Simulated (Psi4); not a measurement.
# [Te2]2− ([Te2]2-) at 3 levels

Aim: a comparison of 3 runs (TPSS/def2-SVP, BLYP/3-21G, RPBE/def2-QZVP) of [Te2]2− ([Te2]2-). 

The results are computed with Psi4 1.11.

3 further runs of the same task are left out: 3 that didn't finish.

## 1. The system as given

[Te2]2−: 2 atoms, total charge -2, spin state singlet. Geometry: a GFN2-xTB relaxation, a rough one for these elements and not checked as a minimum.

Bond lengths: Te1–Te2 2.847 Å.

## 2. Energy and gradient at TPSS/def2-SVP (core potential) (run 1)

input.json

```json
{
 "schema_name": "qcschema_input",
 "schema_version": 1,
 "molecule": {
  "schema_name": "qcschema_molecule",
  "schema_version": 2,
  "symbols": ["Te", "Te"],
  "geometry": [1.97943142, 0.67300706, 1.69311902, -1.97943142, -0.67300706, -1.69311902],
  "molecular_charge": -2,
  "molecular_multiplicity": 1,
  "fix_symmetry": "c1",
  "fix_com": true,
  "fix_orientation": true
 },
 "driver": "gradient",
 "model": {
  "method": "tpss",
  "basis": "def2-SVP"
 },
 "keywords": {
  "puream": true,
  "e_convergence": 1e-09,
  "d_convergence": 1e-08,
  "scf_type": "pk",
  "dft_radial_points": 99,
  "dft_spherical_points": 590,
  "scf_properties": ["MULLIKEN_CHARGES", "WIBERG_LOWDIN_INDICES", "DIPOLE"]
 }
}
```

Started as:

```sh
$ psi4 --qcschema input.json -n 1 --memory 1600MB
```

stdout:

```text
[...]
    !!!  WARNING: ECP capability is in beta. Please check occupations closely.  !!!
[...]
  Running in c1 symmetry.
[...]
  Nuclear repulsion =  107.051072044520481
[...]
  Multiplicity = 1
[...]
  Nalpha       = 25
  Nbeta        = 25
[...]
    Number of basis functions: 52
[...]
   @RKS iter   1:  -535.32923197312448   -3.65226e+00   1.45219e-02 DIIS/ADIIS
[...]
   @RKS iter   9:  -535.79055858797688   -4.66116e-12   1.11823e-09 DIIS
[...]
  @RKS Final Energy:  -535.79055858797688
   => Energetics <=
    Nuclear Repulsion Energy =            107.0510720445204811
    One-Electron Energy =               -1169.0079264440187217
    Two-Electron Energy =                 567.9281284745687799
    DFT Exchange-Correlation Energy =     -41.7618326630473575
    Empirical Dispersion Energy =           0.0000000000000000
    VV10 Nonlocal Energy =                  0.0000000000000000
    Total Energy =                       -535.7905585879768751
[...]
 Multipole Moments:
 ------------------------------------------------------------------------------------
     Multipole            Electronic (a.u.)      Nuclear  (a.u.)        Total (a.u.)
 ------------------------------------------------------------------------------------
 L = 1.  Multiply by 2.5417464519 to convert [e a0] to [Debye]
 Dipole X            :         -0.0000000            0.0000000           -0.0000000
 Dipole Y            :         -0.0000000            0.0000000           -0.0000000
 Dipole Z            :         -0.0000000            0.0000000           -0.0000000
 Magnitude           :                                                    0.0000000
[...]
  Mulliken Charges: (a.u.)
   Center  Symbol    Alpha    Beta     Spin     Total
       1    TE    12.50000 12.50000  0.00000 -1.00000
       2    TE    12.50000 12.50000  0.00000 -1.00000
   Total alpha = 25.00000, Total beta = 25.00000, Total charge = -2.00000
  Wiberg Bond Indices using Orthogonal Lowdin Orbitals:
[...]
  -Total Gradient:
     Atom            X                  Y                   Z
    ------   -----------------  -----------------  -----------------
       1       -0.006098056337    -0.002073340331    -0.005216011386
       2        0.006098056337     0.002073340331     0.005216011386
[...]
```

The result, in JSON:

```text
{
 "driver": "gradient",
 "model": {
  "method": "tpss",
  "basis": "def2-SVP"
 },
 "success": true,
 "return_result": [-0.0060980563372071556, -0.0020733403309836397, -0.005216011386222866, 0.006098056337330078, 0.0020733403309963344, 0.005216011386366029],
 "properties": {
  "calcinfo_nbasis": 52,
  "calcinfo_nmo": 52,
  "calcinfo_nalpha": 25,
  "calcinfo_nbeta": 25,
  "calcinfo_natom": 2,
  "nuclear_repulsion_energy": 107.05107204452048,
  "return_energy": -535.7905585879769,
  "return_gradient": [-0.0060980563372071556, -0.0020733403309836397, -0.005216011386222866, 0.006098056337330078, 0.0020733403309963344, 0.005216011386366029],
  "scf_one_electron_energy": -1169.0079264440187,
  "scf_two_electron_energy": 567.9281284745688,
  "scf_xc_energy": -41.76183266304736,
  "scf_dipole_moment": [-1.5638601524869955e-12, -5.355715870791755e-13, -1.1224354778960333e-12],
  "scf_total_energy": -535.7905585879769,
  "scf_total_gradient": [-0.0060980563372071556, -0.0020733403309836397, -0.005216011386222866, 0.006098056337330078, 0.0020733403309963344, 0.005216011386366029],
  "scf_iterations": 9
 }
}
```

It took 16 s on 1 thread of Intel Xeon Platinum 8488C (Sapphire Rapids), shared host; peak memory 0.55 GiB.

## 3. Energy and forces at BLYP/3-21G (run 2)

te2.in

```
memory 1600 mb

molecule {
  -2 1
  Te     1.047470     0.356140     0.895960
  Te    -1.047470    -0.356140    -0.895960
  symmetry c1
}

set basis 3-21G
set reference rks
set puream true
set e_convergence 1e-09
set d_convergence 1e-08
set scf_type pk
set dft_radial_points 99
set dft_spherical_points 590

energy_value, wavefunction = gradient("blyp", return_wfn=True)
print_variables()
```

Started as:

```sh
$ psi4 -n 1 te2.in te2.out
```

te2.out:

```text
[...]
  Running in c1 symmetry.
[...]
  Nuclear repulsion =  502.545309760608575
[...]
  Multiplicity = 1
[...]
  Nalpha       = 53
  Nbeta        = 53
[...]
    Number of basis functions: 62
[...]
   @RKS iter   1: -13170.16489878620087   -3.19300e+00   1.12905e-02 DIIS/ADIIS
[...]
   @RKS iter   8: -13170.65910341255403    7.27596e-12   1.00114e-10 DIIS
[...]
  @RKS Final Energy: -13170.65910341255403
   => Energetics <=
    Nuclear Repulsion Energy =            502.5453097606085748
    One-Electron Energy =              -19184.4898110133617593
    Two-Electron Energy =                5854.5166920134015527
    DFT Exchange-Correlation Energy =    -343.2312941732014906
    Empirical Dispersion Energy =           0.0000000000000000
    VV10 Nonlocal Energy =                  0.0000000000000000
    Total Energy =                     -13170.6591034125540318
[...]
 Multipole Moments:
 ------------------------------------------------------------------------------------
     Multipole            Electronic (a.u.)      Nuclear  (a.u.)        Total (a.u.)
 ------------------------------------------------------------------------------------
 L = 1.  Multiply by 2.5417464519 to convert [e a0] to [Debye]
 Dipole X            :         -0.0000000            0.0000000           -0.0000000
 Dipole Y            :         -0.0000000            0.0000000           -0.0000000
 Dipole Z            :          0.0000000            0.0000000            0.0000000
 Magnitude           :                                                    0.0000000
[...]
  -Total Gradient:
     Atom            X                  Y                   Z
    ------   -----------------  -----------------  -----------------
       1       -0.030722949358    -0.000000000001    -0.000000000001
       2        0.030722949359    -0.000000000000     0.000000000000
[...]
```

Wall time 9.3 s (1 thread of Intel Xeon Platinum 8488C (Sapphire Rapids), shared host); peak memory 0.33 GiB.

## 4. Energy and forces at RPBE/def2-QZVP (density fitting, core potential) (run 3)

te2.sdf

```

     RDKit          3D

  2  1  0  0  0  0  0  0  0  0999 V2000
    1.0475    0.3561    0.8960 Te  0  0  0  0  0  1  0  0  0  0  0  0
   -1.0475   -0.3561   -0.8960 Te  0  0  0  0  0  1  0  0  0  0  0  0
  2  1  1  0
M  CHG  2   1  -1   2  -1
M  END
$$$$
```

calc.py

```python
import psi4
from rdkit import Chem

psi4.set_memory(1600000000)
psi4.set_num_threads(1)
psi4.core.set_output_file('psi4.out', False)

rd = Chem.SDMolSupplier('te2.sdf', removeHs=False, sanitize=False)[0]
xyz = rd.GetConformer().GetPositions()
atoms = '\n'.join(f'{a.GetSymbol()} {x:.4f} {y:.4f} {z:.4f}' for a, (x, y, z) in zip(rd.GetAtoms(), xyz))
geom = psi4.geometry('-2 1\n' + atoms + '\nno_reorient\nno_com')

psi4.set_options({
    'dft_nuclear_scheme': 'treutler',
    'damping_percentage': 40,
    'maxiter': 80,
})

energy_value, wavefunction = psi4.gradient('rpbe/def2-QZVP', molecule=geom, return_wfn=True)
print('gradient / Eh bohr^-1')
print(energy_value.np.round(6))
print(f'energy = {wavefunction.energy():.10f} Eh')
```

Started as:

```sh
$ python calc.py
```

psi4.out:

```text
[...]
    !!!  WARNING: ECP capability is in beta. Please check occupations closely.  !!!
[...]
  Running in ci symmetry.
[...]
  Nuclear repulsion =  107.048271631708658
[...]
  Multiplicity = 1
[...]
  Nalpha       = 25
  Nbeta        = 25
[...]
    Number of basis functions: 164
[...]
   @DF-RKS iter   1:  -534.67129931433703   -1.80202e+00   1.47007e-02 DIIS/ADIIS
[...]
   @DF-RKS iter  62:  -536.16831768175598    1.76794e-09   6.03940e-11 DIIS/DAMP=40%
[...]
    Orbital Energies [Eh]
    ---------------------
    Doubly Occupied:
       1Ag    -5.653597     1Au    -5.653592     2Ag    -3.832221
       2Au    -3.832118     3Au    -3.821662     4Au    -3.821662
       3Ag    -3.821656     4Ag    -3.821656     5Ag    -1.113272
       5Au    -1.109360     6Au    -1.108756     7Au    -1.108756
       6Ag    -1.107623     7Ag    -1.107623     8Ag    -1.099550
       9Ag    -1.099529     8Au    -1.099445     9Au    -1.099424
      10Ag    -0.193108    10Au    -0.128579    11Ag     0.099251
      11Au     0.140986    12Au     0.140986    12Ag     0.189176
      13Ag     0.189176
[...]
  @DF-RKS Final Energy:  -536.16831768175598
   => Energetics <=
    Nuclear Repulsion Energy =            107.0482716317086584
    One-Electron Energy =               -1167.2927489014618914
    Two-Electron Energy =                 566.0824587453130334
    DFT Exchange-Correlation Energy =     -42.0062991573158584
    Empirical Dispersion Energy =           0.0000000000000000
    VV10 Nonlocal Energy =                  0.0000000000000000
    Total Energy =                       -536.1683176817559797
[...]
 Multipole Moments:
 ------------------------------------------------------------------------------------
     Multipole            Electronic (a.u.)      Nuclear  (a.u.)        Total (a.u.)
 ------------------------------------------------------------------------------------
 L = 1.  Multiply by 2.5417464519 to convert [e a0] to [Debye]
 Dipole X            :          0.0000000            0.0000000            0.0000000
 Dipole Y            :          0.0000000            0.0000000            0.0000000
 Dipole Z            :          0.0000000            0.0000000            0.0000000
 Magnitude           :                                                    0.0000000
[...]
  -Total Gradient:
     Atom            X                  Y                   Z
    ------   -----------------  -----------------  -----------------
       1       -0.003857059661    -0.001311216169    -0.003299212820
       2        0.003857059661     0.001311216169     0.003299212820
[...]
```

On the terminal:

```text
gradient / Eh bohr^-1
[[-0.003857 -0.001311 -0.003299]
 [ 0.003857  0.001311  0.003299]]
energy = -536.1683176818 Eh
```

It took 31 s on 1 thread of Intel Xeon Platinum 8488C (Sapphire Rapids), shared host; peak memory 0.5 GiB.

## 5. Overview of the runs

```
run                                             level  core potential  integrals    energy (Eh)  HOMO energy (eV)  LUMO energy (eV)  HOMO–LUMO gap (eV)  wall time
  1                    TPSS/def2-SVP (core potential)            def2         pk    -535.790559              6.15              7.76                1.61       16 s
  2                                        BLYP/3-21G            none         pk  -13170.659103              6.62              8.14                1.52      9.3 s
  3  RPBE/def2-QZVP (density fitting, core potential)            def2         df    -536.168318              5.15              6.38                1.23       31 s
```

## 6. Summary of results

| quantity | value |
| --- | --- |
| run 3: total energy | -536.16832 Eh |
| run 3: HOMO energy | 5.15 eV |
| run 3: LUMO energy | 6.38 eV |
| run 3: HOMO–LUMO gap (to an unbound level, set by the basis) | 1.23 eV |
| run 3: largest force on an atom | 0.270 eV/Å |

In words: The HOMO–LUMO gap runs from 1.23 eV (RPBE/def2-QZVP) to 1.61 eV (TPSS/def2-SVP). The two ends differ in method and basis. The empty levels of an anion lie above zero and hang on the basis. Totals of different functionals can't be ranked against each other. Some runs of one species differ in core potentials or relativity; totals across that change don't compare. In runs 1, 2, 3 the HOMO lies above zero, so the outermost electron may be held by the basis alone. In run 2 relativity is left out where basis or elements ask for it. All runs together took 56 s, the longest 31 s.
